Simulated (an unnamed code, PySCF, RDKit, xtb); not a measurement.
# C2H5ISn: ranking a sample of isomers, part 2 of 3

A sample of isomers of C2H5ISn is drawn. Aim: find which of them has the lowest free energy at 298.15 K, then its properties. The sample is small against all isomers, and the most stable one of this formula need not be in it. One structure proposed beforehand is put among the starts (marked given), to see whether the search confirms or beats it.

xtb, the unnamed code and PySCF; isolated molecules. The steps go on from the part before.

### 6 The relaxed candidates

```
label     spin  r2SCAN-D4/def2-SVP (kcal/mol)  r2SCAN-D4/def2-SVP, relaxed (kcal/mol)  time
c166a  singlet                            0.0                                     0.0  37 s
c492a  singlet                            0.1                                     0.1  20 s
c872a  singlet                           33.8                                    33.1  42 s
```

c166a: Bond lengths: C1–C2 1.522 Å, C2–Sn4 2.220 Å, I3–Sn4 2.761 Å, C1–H5 1.104 Å, C1–H6 1.101 Å, C1–H7 1.101 Å, C2–H8 1.109 Å, C2–H9 1.109 Å. Some angles: C1–C2–Sn4 121.9°, C2–Sn4–I3 98.2°, C1–C2–H8 111.3°, C1–C2–H9 111.3°, Sn4–C2–H8 103.1°, Sn4–C2–H9 103.1°, C2–C1–H5 111.6°, C2–C1–H6 111.7°, C2–C1–H7 111.7°, H8–C2–H9 104.3°.

c492a: Bond lengths: C1–C2 1.526 Å, C2–Sn4 2.219 Å, I3–Sn4 2.761 Å, C1–H5 1.104 Å, C1–H6 1.103 Å, C1–H7 1.103 Å, C2–H8 1.106 Å, C2–H9 1.106 Å. Some angles: C1–C2–Sn4 114.2°, C2–Sn4–I3 94.3°, C1–C2–H8 111.9°, C1–C2–H9 111.9°, Sn4–C2–H8 106.5°, Sn4–C2–H9 106.5°, C2–C1–H5 112.0°, C2–C1–H6 112.1°, C2–C1–H7 112.1°, H8–C2–H9 105.2°.

c872a: Bond lengths: C1–C2 1.337 Å, C2–Sn4 2.140 Å, I3–Sn4 2.712 Å, C1–H5 1.098 Å, C1–H6 1.097 Å, C2–H7 1.099 Å, Sn4–H8 1.713 Å, Sn4–H9 1.713 Å. Some angles: C1–C2–Sn4 123.6°, C2–Sn4–I3 106.4°, C1–C2–H7 119.7°, Sn4–C2–H7 116.7°, C2–C1–H5 121.3°, C2–C1–H6 122.2°, C2–Sn4–H8 112.8°, C2–Sn4–H9 112.8°, I3–Sn4–H8 106.8°, I3–Sn4–H9 106.8°.

### 7 Harmonic analysis of the finalists

The lowest few in one piece go on as finalists. Harmonic vibrations at r2SCAN-D4/def2-SVP test each finalist and give the zero-point energy and the thermal terms. The first, c166a:

input.yaml reads:

```yaml
crystal:
  periodic: [false, false, false]
  atoms:
    - {symbol: C, position_ang: [-0.916191, 1.176265, 1.262189]}
    - {symbol: C, position_ang: [-0.209847, 0.591205, 0.047989]}
    - {symbol: I, position_ang: [2.593541, 1.873514, 2.239333]}
    - {symbol: Sn, position_ang: [2.001911, 0.615948, -0.146133]}
    - {symbol: H, position_ang: [-2.012902, 1.073639, 1.183244]}
    - {symbol: H, position_ang: [-0.603518, 0.680155, 2.194608]}
    - {symbol: H, position_ang: [-0.692064, 2.247367, 1.387857]}
    - {symbol: H, position_ang: [-0.550651, 1.075974, -0.890003]}
    - {symbol: H, position_ang: [-0.462927, -0.480304, -0.089126]}
basis:
  gaussian:
    orbitals: def2-SVP
scf:
  lower_state_search: "off"
phonons: {}
hamiltonian:
  xc: {name: r2SCAN}
  dispersion: d4
```

On the command line:

```console
$ dft run input.yaml --threads 2 --pin off --max-ram 4350MiB --events-out events.jsonl --progress --plain --runs-dir runs
```

The log of the run, cut to the lines that bear on the results:

```text
Warning: RAYON_NUM_THREADS=2 ignored (pool sized by the plan → 2); use --threads N
Functional definition: r2SCAN
  name "r2SCAN"
[...]
1213 factors; their error is unknown
[...]
mean field -16091.38810593 eV, -591.3476057583 hartree, gradient 5.8e-6 eV, S^2 0.000000; 0 other end points of the search recorded, 0 dependent functions left out
[...]
reference -16091.38811589 eV, -591.3476061242 hartree; 32, 32 occupied and 73, 73 virtual orbitals, 1213 factors
[...]
Atom 7 at    -0.550651     1.075974    -0.890003 Å, force     0.000172    -0.000068     0.000458 eV/Å
Atom 8 at    -0.462927    -0.480304    -0.089126 Å, force     0.000153     0.000245     0.000343 eV/Å
Dipole moment:    -0.258338    -0.247010    -0.452990 e Å
Vibrations: 31.99 98.32 186.28 218.70 259.21 430.30 522.25 900.96 947.13 1048.97 1181.09 1231.08 1385.46 1412.30 1461.64 1471.45 2985.36 3018.84 3032.86 3104.68 3129.05 cm⁻¹, zero-point energy 1.739370 eV
Checks for a lower state left out: stability, starts, cluster_reference, orbital_swaps, neighbouring_geometries, increment
```

Run time: 75 s. Hardware: 2 threads of Intel Xeon Platinum 8488C (Sapphire Rapids), shared host.

### 8 Zero-point energy and free-energy terms

At 298.15 K and 1 atm, ideal gas, rigid rotor and harmonic oscillator:

```
label               SMILES     spin  point group  lowest mode (cm⁻¹)  zero-point (kcal/mol)  G − E (kcal/mol)
c166a  [CH3][CH2][Sn][I] ‡  singlet           Cs                  32                   40.1              18.3
c492a  [CH3][CH2][Sn][I] ‡  singlet           Cs                  44                   40.1              18.2
c872a      C=[CH][SnH2][I]  singlet           Cs                  76                   34.9              13.6
```

‡ marks the bonded skeleton alone, with all bonds drawn single: no Lewis structure was assigned that passes a check against the bond lengths.

### 9 Last filter: a higher level

Each finalist gets a single point at CCSD(T)/def2-SVP + MP2/def2-TZVPP - MP2/def2-SVP.

c166a, CCSD(T)/def2-SVP:

input.yaml reads:

```yaml
crystal:
  periodic: [false, false, false]
  atoms:
    - symbol: C
      position_ang: [-0.916191, 1.176265, 1.262189]
    - symbol: C
      position_ang: [-0.209847, 0.591205, 0.047989]
    - symbol: I
      position_ang: [2.593541, 1.873514, 2.239333]
    - symbol: Sn
      position_ang: [2.001911, 0.615948, -0.146133]
    - symbol: H
      position_ang: [-2.012902, 1.073639, 1.183244]
    - symbol: H
      position_ang: [-0.603518, 0.680155, 2.194608]
    - symbol: H
      position_ang: [-0.692064, 2.247367, 1.387857]
    - symbol: H
      position_ang: [-0.550651, 1.075974, -0.890003]
    - symbol: H
      position_ang: [-0.462927, -0.480304, -0.089126]
basis:
  gaussian:
    orbitals: def2-SVP
correlation:
  method: ccsd_t
  frozen_orbitals: {Sn: 4, I: 4, C: 1, H: 0}
```

On the command line:

```console
$ dft run input.yaml --threads 2 --pin off --max-ram 4350MiB --events-out events.jsonl --progress --plain --runs-dir runs
```

The log of the run, cut to the lines that bear on the results:

```text
Warning: RAYON_NUM_THREADS=2 ignored (pool sized by the plan → 2); use --threads N
Functional definition: HF
  name "HF"
[...]
1236 factors; integrals over basis functions are off by at most 1.1e-3 eV
[...]
mean field -16017.53781981 eV, -588.6336578010 hartree, gradient 3.5e-6 eV, S^2 0.000000; 0 other end points of the search recorded, 0 dependent functions left out
10 core orbitals not correlated: weight in the atoms' cores, before any rotation towards them, 1.000 or more for the frozen orbitals, at most 0.000 for the correlated occupied ones
reference -16017.53781981 eV, -588.6336578010 hartree; 22, 22 occupied and 73, 73 virtual orbitals, 1236 factors
second order -13.59021635 eV of doubles, -0.00000000 eV of singles
cycle   1  -14.37512361 eV  change   -7.8e-1 eV  update   9.5e-2
[...]
cycle   9  -14.84653633 eV  change   -7.7e-6 eV  update   3.3e-5
perturbative correction -0.46144616 eV, -0.0169578334 hartree
Total energy: -16032.84580229 eV, -589.1962157811 hartree
```

Wall time 12 s (2 threads of Intel Xeon Platinum 8488C (Sapphire Rapids), shared host); peak memory 0.6 GiB.

### 10 c166a at MP2/def2-TZVPP

input.yaml reads:

```yaml
crystal:
  periodic: [false, false, false]
  atoms:
    - {symbol: C, position_ang: [-0.916191, 1.176265, 1.262189]}
    - {symbol: C, position_ang: [-0.209847, 0.591205, 0.047989]}
    - {symbol: I, position_ang: [2.593541, 1.873514, 2.239333]}
    - {symbol: Sn, position_ang: [2.001911, 0.615948, -0.146133]}
    - {symbol: H, position_ang: [-2.012902, 1.073639, 1.183244]}
    - {symbol: H, position_ang: [-0.603518, 0.680155, 2.194608]}
    - {symbol: H, position_ang: [-0.692064, 2.247367, 1.387857]}
    - {symbol: H, position_ang: [-0.550651, 1.075974, -0.890003]}
    - {symbol: H, position_ang: [-0.462927, -0.480304, -0.089126]}
basis:
  gaussian: {orbitals: def2-TZVPP}
correlation: {method: mp2, frozen_orbitals: {Sn: 4, I: 4, C: 1, H: 0}}
```

On the command line:

```console
$ dft run input.yaml --threads 2 --pin off --max-ram 4350MiB --events-out events.jsonl --progress --plain --runs-dir runs
```

The log of the run, cut to the lines that bear on the results:

```text
Warning: RAYON_NUM_THREADS=2 ignored (pool sized by the plan → 2); use --threads N
[... 2 set-up lines as earlier in the session ...]
[...]
1716 factors; integrals over basis functions are off by at most 1.1e-3 eV
[...]
mean field -16020.31328446 eV, -588.7356542456 hartree, gradient 2.7e-6 eV, S^2 0.000000; 0 other end points of the search recorded, 0 dependent functions left out
10 core orbitals not correlated: weight in the atoms' cores, before any rotation towards them, 1.000 or more for the frozen orbitals, at most 0.000 for the correlated occupied ones
reference -16020.31328446 eV, -588.7356542456 hartree; 22, 22 occupied and 200, 200 virtual orbitals, 1716 factors
second order -31.52441163 eV of doubles, -0.00000000 eV of singles
Total energy: -16051.83769610 eV, -589.8941550052 hartree
```

It took 6.6 s on 2 threads of Intel Xeon Platinum 8488C (Sapphire Rapids), shared host; peak memory 0.66 GiB.

### 11 c492a at CCSD(T)/def2-SVP

input.yaml reads:

```yaml
basis:
  gaussian:
    orbitals: def2-SVP
crystal:
  periodic: [false, false, false]
  atoms:
    - symbol: C
      position_ang: [-1.331720, 1.372007, 0.916820]
    - symbol: C
      position_ang: [0.027774, 0.785967, 0.545259]
    - symbol: I
      position_ang: [3.593257, -0.082343, 0.561075]
    - symbol: Sn
      position_ang: [1.663835, 1.329140, 1.942948]
    - symbol: H
      position_ang: [-2.117413, 1.081471, 0.197692]
    - symbol: H
      position_ang: [-1.671384, 1.034404, 1.910892]
    - symbol: H
      position_ang: [-1.316134, 2.475072, 0.940822]
    - symbol: H
      position_ang: [0.354965, 1.107782, -0.460908]
    - symbol: H
      position_ang: [0.002988, -0.318904, 0.503516]
magnetization:
  spin_polarized: false
correlation:
  method: ccsd_t
  frozen_orbitals: {Sn: 4, I: 4, C: 1, H: 0}
```

On the command line:

```console
$ dft run input.yaml --threads 2 --pin off --max-ram 4350MiB --events-out events.jsonl --progress --plain --runs-dir runs
```

The log of the run, cut to the lines that bear on the results:

```text
Warning: RAYON_NUM_THREADS=2 ignored (pool sized by the plan → 2); use --threads N
[... 2 set-up lines as earlier in the session ...]
[...]
1233 factors; integrals over basis functions are off by at most 1.3e-3 eV
[...]
mean field -16017.58143500 eV, -588.6352606295 hartree, gradient 3.1e-6 eV, S^2 0.000000; 0 other end points of the search recorded, 0 dependent functions left out
10 core orbitals not correlated: weight in the atoms' cores, before any rotation towards them, 1.000 or more for the frozen orbitals, at most 0.000 for the correlated occupied ones
reference -16017.58143500 eV, -588.6352606295 hartree; 22, 22 occupied and 73, 73 virtual orbitals, 1233 factors
second order -13.55343514 eV of doubles, -0.00000000 eV of singles
cycle   1  -14.34743838 eV  change   -7.9e-1 eV  update   9.4e-2
[...]
cycle   9  -14.81791060 eV  change   -6.7e-6 eV  update   3.5e-5
perturbative correction -0.45557337 eV, -0.0167420125 hartree
Total energy: -16032.85491897 eV, -589.1965508127 hartree
```

Run time: 12 s. Hardware: 2 threads of Intel Xeon Platinum 8488C (Sapphire Rapids), shared host; peak memory 0.6 GiB.

For c872a the log finds that unrestricted Hartree-Fock orbitals lie lower, a sign to watch the closed-shell reference there.

### 12 Free energies and the winner

Energies in kcal/mol from c492a; G adds the thermal terms to the CCSD(T)/def2-SVP + MP2/def2-TZVPP - MP2/def2-SVP energy. The columns left of the relaxed level are at the tight-binding geometries.

```
label               SMILES     spin  GFN2-xTB  HF/STO-3G  r2SCAN-D4/def2-SVP  r2SCAN-D4/def2-SVP, relaxed  HF/def2-SVP  MP2/def2-SVP  CCSD(T)/def2-SVP + MP2/def2-TZVPP - MP2/def2-SVP     G  share at equilibrium     T1
c492a  [CH3][CH2][Sn][I] ‡  singlet       0.0        0.0                 0.0                          0.0          0.0           0.0                                               0.0   0.0                58.7 %  0.010
c166a  [CH3][CH2][Sn][I] ‡  singlet       0.1        0.9                -0.1                         -0.1          1.0           0.2                                               0.2   0.2                41.3 %  0.010
c872a      C=[CH][SnH2][I]  singlet      59.9        8.4                33.7                         33.0         29.2          29.2                                              30.5  25.8               < 0.1 %  0.009
```

‡ marks the bonded skeleton alone, with all bonds drawn single: no Lewis structure was assigned that passes a check against the bond lengths.

Lowest found: c492a, `[CH3][CH2][Sn][I]` ‡, a singlet of point group Cs. Bond lengths: C1–C2 1.526 Å, C2–Sn4 2.219 Å, I3–Sn4 2.761 Å, C1–H5 1.104 Å, C1–H6 1.103 Å, C1–H7 1.103 Å, C2–H8 1.106 Å, C2–H9 1.106 Å. Some angles: C1–C2–Sn4 114.2°, C2–Sn4–I3 94.3°, C1–C2–H8 111.9°, C1–C2–H9 111.9°, Sn4–C2–H8 106.5°, Sn4–C2–H9 106.5°, C2–C1–H5 112.0°, C2–C1–H6 112.1°, C2–C1–H7 112.1°, H8–C2–H9 105.2°.

```xyz
9

C    -1.3317    1.3720    0.9168
C     0.0278    0.7860    0.5453
I     3.5933   -0.0823    0.5611
Sn    1.6638    1.3291    1.9429
H    -2.1174    1.0815    0.1977
H    -1.6714    1.0344    1.9109
H    -1.3161    2.4751    0.9408
H     0.3550    1.1078   -0.4609
H     0.0030   -0.3189    0.5035
```

‡ marks the bonded skeleton alone, with all bonds drawn single: no Lewis structure was assigned that passes a check against the bond lengths.

### 13 Density, orbitals and dipole (PBE0/def2-TZVPD)

input.yaml reads:

```yaml
crystal:
  periodic: [false, false, false]
  atoms:
    - {symbol: C, position_ang: [-1.331720, 1.372007, 0.916820]}
    - {symbol: C, position_ang: [0.027774, 0.785967, 0.545259]}
    - {symbol: I, position_ang: [3.593257, -0.082343, 0.561075]}
    - {symbol: Sn, position_ang: [1.663835, 1.329140, 1.942948]}
    - {symbol: H, position_ang: [-2.117413, 1.081471, 0.197692]}
    - {symbol: H, position_ang: [-1.671384, 1.034404, 1.910892]}
    - {symbol: H, position_ang: [-1.316134, 2.475072, 0.940822]}
    - {symbol: H, position_ang: [0.354965, 1.107782, -0.460908]}
    - {symbol: H, position_ang: [0.002988, -0.318904, 0.503516]}
basis:
  gaussian:
    orbitals: def2-TZVPD
hamiltonian:
  xc: pbe0
output: {forces: true, orbitals: {seedname: orbitals}}
```

On the command line:

```console
$ dft run input.yaml --threads 2 --pin off --max-ram 4350MiB --events-out events.jsonl --progress --plain --runs-dir runs
```

The log of the run, cut to the lines that bear on the results:

```text
Warning: RAYON_NUM_THREADS=2 ignored (pool sized by the plan → 2); use --threads N
Functional definition: PBE0
  name "PBE0"
[...]
1550 factors; their error is unknown
[...]
mean field -16088.14771584 eV, -591.2285236191 hartree, gradient 4.0e-5 eV, S^2 0.000000; 0 other end points of the search recorded, 0 dependent functions left out
[...]
reference -16088.14775916 eV, -591.2285252110 hartree; 32, 32 occupied and 202, 202 virtual orbitals, 1550 factors
[...]
Atom 4 at    -2.117413     1.081471     0.197692 Å, force     0.220070     0.073023     0.188729 eV/Å
Atom 5 at    -1.671384     1.034404     1.910892 Å, force     0.104188     0.086901    -0.264842 eV/Å
Atom 6 at    -1.316134     2.475072     0.940822 Å, force     0.010156    -0.297667    -0.007067 eV/Å
Atom 7 at     0.354965     1.107782    -0.460908 Å, force    -0.096012    -0.065987     0.308697 eV/Å
Atom 8 at     0.002988    -0.318904     0.503516 Å, force     0.003591     0.329461     0.043111 eV/Å
Dipole moment:    -0.492437     0.263103     0.209407 e Å
```

Run time: 7.2 s. Hardware: 2 threads of Intel Xeon Platinum 8488C (Sapphire Rapids), shared host; peak memory 0.73 GiB.

### 14 Frequencies after a tight-binding relaxation (GFN2-xTB)

start.xyz reads:

```xyz
9
c492a
C     -1.331720     1.372007     0.916820
C      0.027774     0.785967     0.545259
I      3.593257    -0.082343     0.561075
Sn     1.663835     1.329140     1.942948
H     -2.117413     1.081471     0.197692
H     -1.671384     1.034404     1.910892
H     -1.316134     2.475072     0.940822
H      0.354965     1.107782    -0.460908
H      0.002988    -0.318904     0.503516
```

On the command line:

```console
$ xtb start.xyz --gfn 2 --ohess tight
```

The log of the run, cut to the lines that bear on the results:

```text
[...]
         ::                     SUMMARY                     ::
         :::::::::::::::::::::::::::::::::::::::::::::::::::::
         :: total energy             -12.822237509023 Eh    ::
         :: gradient norm              0.000232648748 Eh/a0 ::
         :: HOMO-LUMO gap              2.668223493043 eV    ::
         ::.................................................::
         :: SCC energy               -12.923328281175 Eh    ::
         :: -> isotropic ES            0.000252546372 Eh    ::
         :: -> anisotropic ES          0.001522945120 Eh    ::
         :: -> anisotropic XC         -0.007640196371 Eh    ::
         :: -> dispersion             -0.006260294726 Eh    ::
         :: repulsion energy           0.101090772153 Eh    ::
         :: add. restraining           0.000000000000 Eh    ::
         :: total charge              -0.000000000000 e     ::
         :::::::::::::::::::::::::::::::::::::::::::::::::::::
[...]
          | TOTAL ENERGY              -12.822237509019 Eh   |
          | TOTAL ENTHALPY            -12.751388059509 Eh   |
          | TOTAL FREE ENERGY         -12.793410348222 Eh   |
          | GRADIENT NORM               0.000232665375 Eh/α |
[...]
```

### 15 Electronic excitations (TD-CAM-B3LYP/def2-SVPD)

An in-house driver calls PySCF's response routines at TD-CAM-B3LYP/def2-SVPD; it has no typed input.

The log of the run:

```text
coarse grid: 38776 points
cycle   1  E = -582.6545060480  dE = -4.656e+01  |g| = 4.618e+00  |ddm| = 1.484e+01
cycle   2  E = -466.5554103227  dE =  1.161e+02  |g| = 1.328e+01  |ddm| = 1.024e+02
cycle   3  E = -589.9673772167  dE = -1.234e+02  |g| = 1.981e+00  |ddm| = 1.018e+02
cycle   4  E = -590.8019140633  dE = -8.345e-01  |g| = 1.022e+00  |ddm| = 4.413e+00
cycle   5  E = -591.1301363527  dE = -3.282e-01  |g| = 1.787e-01  |ddm| = 2.219e+00
cycle   6  E = -591.1408842633  dE = -1.075e-02  |g| = 9.379e-02  |ddm| = 4.483e-01
cycle   7  E = -591.1435335453  dE = -2.649e-03  |g| = 1.884e-02  |ddm| = 1.541e-01
cycle   8  E = -591.1436818787  dE = -1.483e-04  |g| = 6.458e-03  |ddm| = 4.299e-02
cycle   9  E = -591.1437104166  dE = -2.854e-05  |g| = 1.821e-03  |ddm| = 1.867e-02
cycle  10  E = -591.1437144939  dE = -4.077e-06  |g| = 5.254e-04  |ddm| = 8.851e-03
final grid: 77368 points
cycle  11  E = -591.1436571566  dE = -4.092e-07  |g| = 2.657e-04  |ddm| = 2.859e-03
cycle  12  E = -591.1436572335  dE = -7.696e-08  |g| = 1.357e-04  |ddm| = 1.054e-03
cycle  13  E = -591.1436572481  dE = -1.457e-08  |g| = 6.426e-05  |ddm| = 3.691e-04
cycle  14  E = -591.1436572536  dE = -5.532e-09  |g| = 3.847e-05  |ddm| = 2.824e-04
cycle  15  E = -591.1436572544  dE = -8.017e-10  |g| = 3.081e-06  |ddm| = 1.131e-04
converged SCF energy = -591.1436572544

Static polarisability (au): isotropic 110.301, principal 81.315 103.702 145.888

Singlet excitations
state   eV       nm        f      main configurations
  1   2.3280    532.6   0.00992   H->L 0.97
  2   3.6413    340.5   0.00343   H-2->L 0.98
  3   3.9631    312.8   0.01495   H-1->L 0.89
  4   4.0711    304.5   0.00044   H-3->L 0.98
  5   4.4213    280.4   0.10035   H->L+1 0.88
  6   5.3446    232.0   0.00510   H-1->L+1 0.95
  7   5.4623    227.0   0.07189   H-2->L+1 0.86, H-3->L+1 0.08
  8   5.9612    208.0   0.01940   H->L+2 0.87

Triplet excitations (Tamm-Dancoff, eV): 1.6478 3.4018 3.4214
```

The roots found:

```
excited state  energy (eV)  strength
            1        2.328    0.0099
            2        3.641    0.0034
            3        3.963    0.0149
            4        4.071    0.0004
            5        4.421    0.1003
            6        5.345    0.0051
            7        5.462    0.0719
            8        5.961    0.0194
```

[end of part 2 of 3]
